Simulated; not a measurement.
# Sn: a trial structure relaxed, part 3 of 3

Aim: relax Sn from this start, black phosphorus type (Cmce, No. 64), and see where it ends.

DFT PBE, scalar-relativistic, plane waves, PAW.

### Step 5. Full relaxation

The input, input.yaml:

```yaml
crystal:
  lattice:
    - [0.0, 2.6704969064, 5.9482592919]
    - [1.7915880316, 0.0, 5.9482592919]
    - [1.7915880316, 2.6704969064, 0.0]
  atoms:
    - { symbol: Sn, position: [0.8687261857, 0.8687261857, 0.1312738143] }
    - { symbol: Sn, position: [0.1312738143, 0.1312738143, 0.8687261857] }
basis:
  ecutwfc: 420
kpoints:
  mp_grid: { grid: [20, 20, 20] }
hamiltonian:
  xc: pbe
scf:
  occupations: { method: gaussian, width: 0.1 }
output:
  forces: true
  stress: true
  eigenvalues: true
relax:
  adjacent_minimum: "off"
  f_tol: 0.01
  max_steps: 80
  cell: { stress_tol: 0.05 }
```

What it wrote:

```text
Warning: RAYON_NUM_THREADS=1 ignored (pool sized by the plan → 1); use --threads N
basis.fft_grid_basis auto: the FFT boxes are laid along the combinations [[1, -1, 0], [0, 1, 0], [0, 0, 1]] of the cell's own vectors, 3.216, 6.212 and 3.216 Å long. The dense box has 24×45×24 points. Along the cell's own vectors, as sized, it would have 45×45×24, 1.88 times as many. basis.fft_grid_basis: typed keeps the cell's own vectors: state it where this run's energies or levels are differenced outside the engine with another run's, or held beside a run that keeps those vectors.
Engine: dft, x86_64-unknown-linux-gnu
Pseudopotentials: kind: paw
Pseudopotential: Sn, paw, valence charge 14, recommended cutoff 420 eV (normal), Sn.paw
Functional definition: PBE
  parameter kappa = 0.804
  parameter beta = 0.06672455060314922
  exchange = pbe_x(kappa = kappa, mu = beta*pi^2/3)
  correlation = pbe_c(beta = beta)
Crystal: 2 atoms, lattice volume = 56.918 Å³
Basis set: ecut = 420 eV, 1115 PW (Γ), FFT grids on a1−a2, a2, a3, exchange–correlation on 48×90×48 points (8 copies of the dense FFT grid, shifted against one another)
Bands: 18, of which v1, the nominal top of the filled ones, is band 14 counted from 1 (13 counted from 0)
Symmetry: 8 space group operations
Space group: Fmmm (ITA 69), of the structure as read, at distance tolerance 3.8e-5 Å
k-points: 1166 of 8000
Non-local potential: Sn, projectors of the file, l = 0: 2, l = 1: 2, l = 2: 2, l = 3: 2
PAW form: soft (Blöchl's): semilocal exchange-correlation on the pseudo side does not see the compensation charge
PAW one-centre angular grid: Sn, 590 points (default); XC on 64 Gauss nodes
Initial density: superposition of atomic densities (neutral atoms: chi_scale 0, normalization atom), corrected by the library's trained network
Initial wavefunctions: pseudopotential atomic-orbital guess
Functional: x = pbe(κ = 0.804, μ = 0.2195149727645171), c = pbe(β = 0.06672455060314922)
SCF iter   1: F=—  HF=-12048.235268 eV  |F-HF|=—  |Δ(HF+E_count)|=         —  Δρ=8.50e-4  dr2=3.62e-4  ethr=1.77e-3  ⟨swp⟩=5.5  Hψ=104349  notcnv=0
preconditioner: auto → Kerker (q_TF=auto, 2.424 Å⁻¹)  [metal: Δε(μ)=0.002 eV  Ē_g=19.966 eV  σ=0.100 eV  W_gap=0.01  n_scr=14 (ndim 8)  ℏωp=26.0 eV  f_vac=0.000  D(μ)=1.19/eV (n_scr^D=2)]
SCF iter   2: F=—  HF=-12048.234306 eV  |F-HF|=—  |Δ(HF+E_count)|=   9.62e-4  Δρ=5.78e-4  dr2=1.89e-4  ethr=1.29e-6  ⟨swp⟩=2.1  Hψ=46275  notcnv=0
SCF iter   3: F=—  HF=-12048.234359 eV  |F-HF|=—  |Δ(HF+E_count)|=   5.29e-5  Δρ=3.22e-4  dr2=7.20e-5  ethr=6.74e-7  ⟨swp⟩=2.0  Hψ=36768  notcnv=0
SCF iter   4: F=—  HF=-12048.234390 eV  |F-HF|=—  |Δ(HF+E_count)|=   3.12e-5  Δρ=1.21e-4  dr2=5.16e-6  ethr=2.57e-7  ⟨swp⟩=3.0  Hψ=37592  notcnv=0
SCF iter   5: F=—  HF=-12048.234388 eV  |F-HF|=—  |Δ(HF+E_count)|=   2.22e-6  Δρ=2.02e-5  dr2=2.10e-7  ethr=1.84e-8  ⟨swp⟩=2.0  Hψ=36979  notcnv=0
SCF iter   6: F=-12048.234388 eV  HF=-12048.234388 eV  |F-HF|=2.01e-9  |Δ(HF+E_count)|=   2.57e-8  Δρ=2.79e-6  dr2=9.34e-9  ethr=3.57e-10  ⟨swp⟩=6.4  Hψ=97874  notcnv=0
SCF 1 converged in 6 iterations: F = -12048.234388 eV  dr2 = 9.34e-9
relax step   1: F+E_penalty+E_count = -12048.23438776 eV  Δ(F+E_penalty+E_count) = +0.000e0 eV  max|allowed force component| = 1.544e-1 eV/Å  Δτ_max = 0.0000 Å  P = +0.134 GPa  Ω = 56.918 Å³  (6 SCF iters, dr2 threshold 1.00e-7 eV, accepted)
Crystal: 2 atoms, lattice volume = 57.223 Å³
Basis set: ecut = 420 eV, 1107 PW (Γ), FFT grids on a1−a2, a2, a3, exchange–correlation on 48×90×48 points (8 copies of the dense FFT grid, shifted against one another)
Initial density: handed on by an earlier stage of this run
Initial wavefunctions: those handed on with the density
iter 1 solved again at ethr=3.03e-6 eV; its pass at ethr=3.10e-3 eV (dr2=8.49e-4 eV) is discarded
SCF iter   1: F=—  HF=-12048.251523 eV  |F-HF|=—  |Δ(HF+E_count)|=         —  Δρ=1.21e-3  dr2=8.56e-4  ethr=3.03e-6  ⟨swp⟩=1.6  Hψ=138745  notcnv=0
preconditioner: auto → Kerker (q_TF=auto, 2.422 Å⁻¹)  [metal: Δε(μ)=0.003 eV  Ē_g=19.936 eV  σ=0.100 eV  W_gap=0.02  n_scr=14 (ndim 8)  ℏωp=26.0 eV  f_vac=0.000  D(μ)=1.14/eV (n_scr^D=2)]
SCF iter   2: F=—  HF=-12048.251487 eV  |F-HF|=—  |Δ(HF+E_count)|=   3.64e-5  Δρ=7.36e-4  dr2=4.03e-4  ethr=3.03e-6  ⟨swp⟩=1.0  Hψ=20989  notcnv=0
SCF iter   3: F=—  HF=-12048.251471 eV  |F-HF|=—  |Δ(HF+E_count)|=   1.56e-5  Δρ=1.26e-4  dr2=3.63e-5  ethr=1.44e-6  ⟨swp⟩=1.8  Hψ=22627  notcnv=0
SCF iter   4: F=—  HF=-12048.251466 eV  |F-HF|=—  |Δ(HF+E_count)|=   4.97e-6  Δρ=5.64e-5  dr2=3.42e-6  ethr=1.30e-7  ⟨swp⟩=2.0  Hψ=24477  notcnv=0
SCF iter   5: F=—  HF=-12048.251466 eV  |F-HF|=—  |Δ(HF+E_count)|=   2.39e-7  Δρ=1.50e-5  dr2=3.31e-7  ethr=1.22e-8  ⟨swp⟩=2.0  Hψ=23581  notcnv=0
SCF iter   6: F=-12048.251466 eV  HF=-12048.251466 eV  |F-HF|=2.45e-9  |Δ(HF+E_count)|=   6.44e-9  Δρ=3.44e-6  dr2=8.00e-9  ethr=7.14e-10  ⟨swp⟩=6.0  Hψ=87340  notcnv=0
SCF 2 converged in 6 iterations: F = -12048.251466 eV  dr2 = 8.00e-9
relax step   2: F+E_penalty+E_count = -12048.25146589 eV  Δ(F+E_penalty+E_count) = -1.708e-2 eV  max|allowed force component| = 5.061e-3 eV/Å  Δτ_max = 0.0314 Å  P = +0.009 GPa  Ω = 57.223 Å³  energy of the carried Pulay correction = -5.669e-5 eV  (6 SCF iters, dr2 threshold 2.00e-7 eV, accepted)
Crystal: 2 atoms, lattice volume = 57.263 Å³
Basis set: ecut = 420 eV, 1127 PW (Γ), FFT grids on a1−a2, a2, a3, exchange–correlation on 48×90×48 points (8 copies of the dense FFT grid, shifted against one another)
iter 1 solved again at ethr=5.32e-6 eV; its pass at ethr=3.10e-3 eV (dr2=1.49e-3 eV) is discarded
SCF iter   1: F=—  HF=-12048.259923 eV  |F-HF|=—  |Δ(HF+E_count)|=         —  Δρ=1.47e-3  dr2=1.69e-3  ethr=5.32e-6  ⟨swp⟩=2.0  Hψ=146319  notcnv=0
preconditioner: auto → Kerker (q_TF=auto, 2.422 Å⁻¹)  [metal: Δε(μ)=0.006 eV  Ē_g=19.915 eV  σ=0.100 eV  W_gap=0.03  n_scr=14 (ndim 8)  ℏωp=26.0 eV  f_vac=0.000  D(μ)=1.22/eV (n_scr^D=2)]
SCF iter   2: F=—  HF=-12048.259734 eV  |F-HF|=—  |Δ(HF+E_count)|=   1.88e-4  Δρ=9.76e-4  dr2=8.13e-4  ethr=5.32e-6  ⟨swp⟩=1.0  Hψ=20988  notcnv=0
SCF iter   3: F=—  HF=-12048.259575 eV  |F-HF|=—  |Δ(HF+E_count)|=   1.59e-4  Δρ=1.19e-4  dr2=1.57e-5  ethr=2.90e-6  ⟨swp⟩=2.0  Hψ=24500  notcnv=0
SCF iter   4: F=—  HF=-12048.259576 eV  |F-HF|=—  |Δ(HF+E_count)|=   1.07e-6  Δρ=5.71e-5  dr2=2.71e-6  ethr=5.61e-8  ⟨swp⟩=2.7  Hψ=35023  notcnv=0
SCF iter   5: F=—  HF=-12048.259577 eV  |F-HF|=—  |Δ(HF+E_count)|=   4.75e-7  Δρ=1.37e-5  dr2=3.07e-7  ethr=9.67e-9  ⟨swp⟩=2.0  Hψ=23907  notcnv=0
SCF iter   6: F=-12048.259577 eV  HF=-12048.259577 eV  |F-HF|=2.15e-10  |Δ(HF+E_count)|=   1.07e-8  Δρ=4.18e-6  dr2=1.31e-8  ethr=7.14e-10  ⟨swp⟩=5.7  Hψ=85464  notcnv=0
SCF 3 converged in 6 iterations: F = -12048.259577 eV  dr2 = 1.31e-8
relax step   3: F+E_penalty+E_count = -12048.25957681 eV  Δ(F+E_penalty+E_count) = -8.111e-3 eV  max|allowed force component| = 1.396e-1 eV/Å  Δτ_max = 0.0205 Å  P = +0.208 GPa  Ω = 57.263 Å³  energy of the carried Pulay correction = -6.414e-5 eV  (6 SCF iters, dr2 threshold 2.00e-7 eV, accepted)
[... from here on, the SCF cycles and remarks between the steps are left out ...]
relax step   4: F+E_penalty+E_count = -12048.26620488 eV  Δ(F+E_penalty+E_count) = -6.628e-3 eV  max|allowed force component| = 8.100e-3 eV/Å  Δτ_max = 0.0319 Å  P = -0.404 GPa  Ω = 57.677 Å³  energy of the carried Pulay correction = -1.405e-4 eV  (6 SCF iters, dr2 threshold 2.00e-7 eV, accepted)
relax step   5: F+E_penalty+E_count = -12048.26589192 eV  Δ(F+E_penalty+E_count) = +3.130e-4 eV  max|allowed force component| = 3.391e-2 eV/Å  Δτ_max = 0.0055 Å  P = +0.930 GPa  Ω = 56.065 Å³  energy of the carried Pulay correction = +1.602e-4 eV  (5 SCF iters, dr2 threshold 2.00e-7 eV, rejected (line search))
relax step   6: F+E_penalty+E_count = -12048.26839051 eV  Δ(F+E_penalty+E_count) = -2.186e-3 eV  max|allowed force component| = 6.497e-4 eV/Å  Δτ_max = 0.0048 Å  P = -0.066 GPa  Ω = 57.232 Å³  energy of the carried Pulay correction = -5.835e-5 eV  (8 SCF iters, accepted)
relax step   7: F+E_penalty+E_count = -12048.26826035 eV  Δ(F+E_penalty+E_count) = +1.302e-4 eV  max|allowed force component| = 1.469e-2 eV/Å  Δτ_max = 0.0087 Å  P = +0.121 GPa  Ω = 57.004 Å³  energy of the carried Pulay correction = -1.601e-5 eV  (5 SCF iters, dr2 threshold 2.00e-7 eV, rejected (line search))
relax step   8: F+E_penalty+E_count = -12048.26895378 eV  Δ(F+E_penalty+E_count) = -5.633e-4 eV  max|allowed force component| = 3.078e-3 eV/Å  Δτ_max = 0.0022 Å  P = +0.035 GPa  Ω = 57.113 Å³  energy of the carried Pulay correction = -3.635e-5 eV  (8 SCF iters, accepted)
relax step   9: F+E_penalty+E_count = -12048.26893841 eV  Δ(F+E_penalty+E_count) = +1.537e-5 eV  max|allowed force component| = 4.727e-3 eV/Å  Δτ_max = 0.0020 Å  P = +0.022 GPa  Ω = 57.125 Å³  energy of the carried Pulay correction = -3.854e-5 eV  (4 SCF iters, dr2 threshold 3.69e-8 eV, rejected (line search))
relax step  10: F+E_penalty+E_count = -12048.26901249 eV  Δ(F+E_penalty+E_count) = -5.871e-5 eV  max|allowed force component| = 3.360e-4 eV/Å  Δτ_max = 0.0009 Å  P = +0.006 GPa  Ω = 57.150 Å³  energy of the carried Pulay correction = -4.310e-5 eV  (7 SCF iters, accepted)
Initial wavefunctions: pseudopotential atomic-orbital guess (no wavefunctions were taken with the density)
iter 1 solved again at ethr=3.54e-7 eV; its pass at ethr=3.10e-3 eV (dr2=9.92e-5 eV) is discarded
SCF iter   1: F=—  HF=-12048.269208 eV  |F-HF|=—  |Δ(HF+E_count)|=         —  Δρ=7.08e-5  dr2=3.99e-7  ethr=3.54e-7  ⟨swp⟩=2.6  Hψ=151752  notcnv=0
preconditioner: auto → Kerker (q_TF=auto, 2.422 Å⁻¹)  [metal: Δε(μ)=0.002 eV  Ē_g=19.917 eV  σ=0.100 eV  W_gap=0.01  n_scr=14 (ndim 8)  ℏωp=26.0 eV  f_vac=0.000  D(μ)=1.11/eV (n_scr^D=2)]
SCF iter   2: F=—  HF=-12048.269208 eV  |F-HF|=—  |Δ(HF+E_count)|=   6.52e-7  Δρ=3.83e-5  dr2=1.18e-7  ethr=1.42e-9  ⟨swp⟩=2.2  Hψ=36428  notcnv=0
SCF iter   3: F=—  HF=-12048.269209 eV  |F-HF|=—  |Δ(HF+E_count)|=   4.78e-7  Δρ=2.45e-6  dr2=6.60e-10  ethr=4.23e-10  ⟨swp⟩=2.2  Hψ=34795  notcnv=0
SCF iter   4: F=—  HF=-12048.269209 eV  |F-HF|=—  |Δ(HF+E_count)|=   1.23e-9  Δρ=4.59e-7  dr2=5.80e-11  ethr=2.36e-12  ⟨swp⟩=2.0  Hψ=37417  notcnv=0
SCF iter   5: F=-12048.269209 eV  HF=-12048.269209 eV  |F-HF|=1.82e-12  |Δ(HF+E_count)|=  3.09e-11  Δρ=8.40e-8  dr2=5.18e-12  ethr=1.00e-12  ⟨swp⟩=6.2  Hψ=86964  notcnv=0
SCF 11 converged in 5 iterations: F = -12048.269209 eV  dr2 = 5.18e-12
relax step  11: F+E_penalty+E_count = -12048.26920871 eV  Δ(F+E_penalty+E_count) = -1.962e-4 eV  max|allowed force component| = 2.136e-4 eV/Å  Δτ_max = 0.0000 Å  P = +0.002 GPa  Ω = 57.150 Å³  stress off target by 2.79e-2 GPa  SCF on the basis re-selected at this cell (its energy is not comparable with the rows above)  (5 SCF iters)
basis re-selected at this cell: Δ(F+E_penalty+E_count) = -1.962e-4 eV, ΔP = -0.004 GPa vs the last step (what re-selecting the basis moved, of the pressure what is left beyond the Pulay correction that the steps carried, after the strain that the cell walked since its last selection, with what the two solves' SCF thresholds leave and, on support functions, any second-order correction that the steps lacked; it is no measure of the basis error at this ecutwfc). This SCF's stress stands 2.79e-2 GPa from its target on what of the cell is left free (relax.cell.stress_tol is 5.00e-2 GPa) and its largest allowed force component is 2.14e-4 eV/Å (relax.f_tol is 1.00e-2 eV/Å): within both
SCF converged after 5 iterations
Free energy (F): -12048.269209 eV
Harris-Foulkes:  -12048.269209 eV  (|F-HF|=1.82e-12)
Internal energy: -12048.263675 eV  (E = F + TS)
E sigma→0 (E₀):  -12048.266442 eV
Entropy (-TS):   -0.005534 eV (-2.767 meV/atom)
Fermi energy:    10.147264 eV
--- Per-component energies (eV) ---
  E_band       = -181.971881
  E_kinetic    = 371.504729
  E_local      = -1759.872156  (includes V_loc(G=0)·N_el)
  E_nonlocal   = -65.330289
  E_hartree    = 1085.026628
  E_xc         = -765.344736
  E_vxc        = -192.081148  (∫ρ·V_xc dr)
  E_paw        = -8269.962028  (= ΣΔE_a)
  E_vpaw       = -706.246153  (= ΣTr[D̂ρ^β])
  E_aug_tail   = -0.000001  (compensation charges beyond the density's cutoff)
  E_ewald      = -2644.285822
  E_smearing   = -0.005534  (= −TS)
  E_closure    = -0.000000  (closes the sum)
  Σ components = -12048.269209   (vs F -12048.269209, Δ=0.00e0)
--- Forces (eV/Å), atoms counted from 1 ---
  atom   1  Sn     0.00000000     0.00000000     0.00021359
  atom   2  Sn     0.00000000     0.00000000    -0.00021359
  max |Σ_I F_I| component: 5.42e-20 eV/Å
--- Stress (GPa, compression-positive) ---
       -0.011423       0.000000       0.000000
        0.000000       0.027926       0.000000
        0.000000       0.000000      -0.010927
  P = ⅓ Tr σ = 0.0019 GPa (0.019 kbar)
--- Band table (eV; the first three rows and the last of 1166) ---
  k-point 0: bands = ["-11.4931", "-11.4114", "-11.4032", "-11.4021", "-11.3996", "-11.3407", "-11.3346", "-11.3223", "-11.2799", "-11.2621", "-0.7352", "2.5749", "5.5468", "15.9622", "16.8341", "16.9027", "17.6601", "18.3768"]
  k-point 1: bands = ["-11.4913", "-11.4109", "-11.4021", "-11.4001", "-11.3960", "-11.3454", "-11.3294", "-11.3230", "-11.2816", "-11.2631", "-0.6858", "2.6045", "5.6152", "15.8732", "16.5055", "16.6006", "17.2483", "18.0237"]
  k-point 2: bands = ["-11.4862", "-11.4109", "-11.4024", "-11.3905", "-11.3849", "-11.3522", "-11.3250", "-11.3205", "-11.2860", "-11.2659", "-0.5376", "2.6951", "5.8178", "15.1123", "15.7472", "16.1481", "16.5354", "17.4094"]
  k-point 1165: bands = ["-11.4729", "-11.4162", "-11.4083", "-11.3972", "-11.3904", "-11.3705", "-11.3631", "-11.2983", "-11.2864", "-11.2434", "0.0287", "0.6720", "9.6658", "10.2509", "16.0873", "17.2560", "17.8090", "19.1289"]
--- Relaxed structure (10 steps of the walk, 7 accepted, 1 SCFs on fresh bases) ---
  F+E_penalty+E_count = -12048.26920871 eV   max|allowed force component| = 2.136e-4 eV/Å   (the final SCF, on the basis selected at the relaxed cell)
  cell:  # Å, volume = 57.1497 Å³
    - [0.0, 2.8588357643548306, 5.991232797425417]
    - [1.668318228010992, 0.0, 5.991232797425417]
    - [1.668318228010992, 2.8588357643548306, 0.0]
  atoms:
    - { symbol: Sn, position: [0.867708248944617, 0.8677082489446167, 0.13229175105538316] }
    - { symbol: Sn, position: [0.13229175105538366, 0.13229175105538343, 0.8677082489446164] }
```

Run time: 6.8 min. Hardware: 1 thread of an x86-64 CPU, shared host; peak memory 1.3 GiB.

The steps of the relaxation:

| step | energy from step 1 (eV/cell) | largest force component (eV/Å) | pressure (GPa) | volume (Å³) |
| --- | --- | --- | --- | --- |
| 1 | 0.0000 | 0.1544 | 0.13 | 56.92 |
| 2 | -0.0171 | 0.0051 | 0.01 | 57.22 |
| 3 | -0.0252 | 0.1396 | 0.21 | 57.26 |
| 4 | -0.0318 | 0.0081 | -0.40 | 57.68 |
| 5 | -0.0315 | 0.0339 | 0.93 | 56.06 |
| 6 | -0.0340 | 0.0006 | -0.07 | 57.23 |
| 7 | -0.0339 | 0.0147 | 0.12 | 57.00 |
| 8 | -0.0346 | 0.0031 | 0.03 | 57.11 |
| 9 | -0.0346 | 0.0047 | 0.02 | 57.13 |
| 10 | -0.0346 | 0.0003 | 0.01 | 57.15 |
| 11 | -0.0348 | 0.0002 | 0.00 | 57.15 |

Step 1 is the start. Step 11 repeats the geometry before it on a plane-wave basis chosen anew for that cell, so its energy need not be comparable with the rows above.

Lengths and angles in the start's conventional setting:

|  | before | after | change |
| --- | --- | --- | --- |
| a (Å) | 3.583 | 3.337 | -6.9 % |
| b (Å) | 5.341 | 5.718 | +7.1 % |
| c (Å) | 11.897 | 11.982 | +0.7 % |
| volume (Å³/atom) | 28.46 | 28.57 | +0.4 % |
| shortest distance (Å) | 3.123 | 3.170 | +1.5 % |
| space group (0.01 Å) | Fmmm | Fmmm | same |

Forces and stress were held to the start's 8 operations: a distortion of lower symmetry was not tested.

### Step 6. Results

The summary covers parts 1 to 3. Changes of volume or cell count from the first structure of part 1.

```
           quantity                                                                       value
cell (conventional)  a = 3.337 Å, b = 5.718 Å, c = 11.982 Å, α = 90.00°, β = 90.00°, γ = 90.00°
        space group                                                               Fmmm (No. 69)
             volume                                                               28.57 Å³/atom
    gap on the mesh                                                                none (metal)
```

In words: The structure ended in another space group than at the start: Cmce to Fmmm.
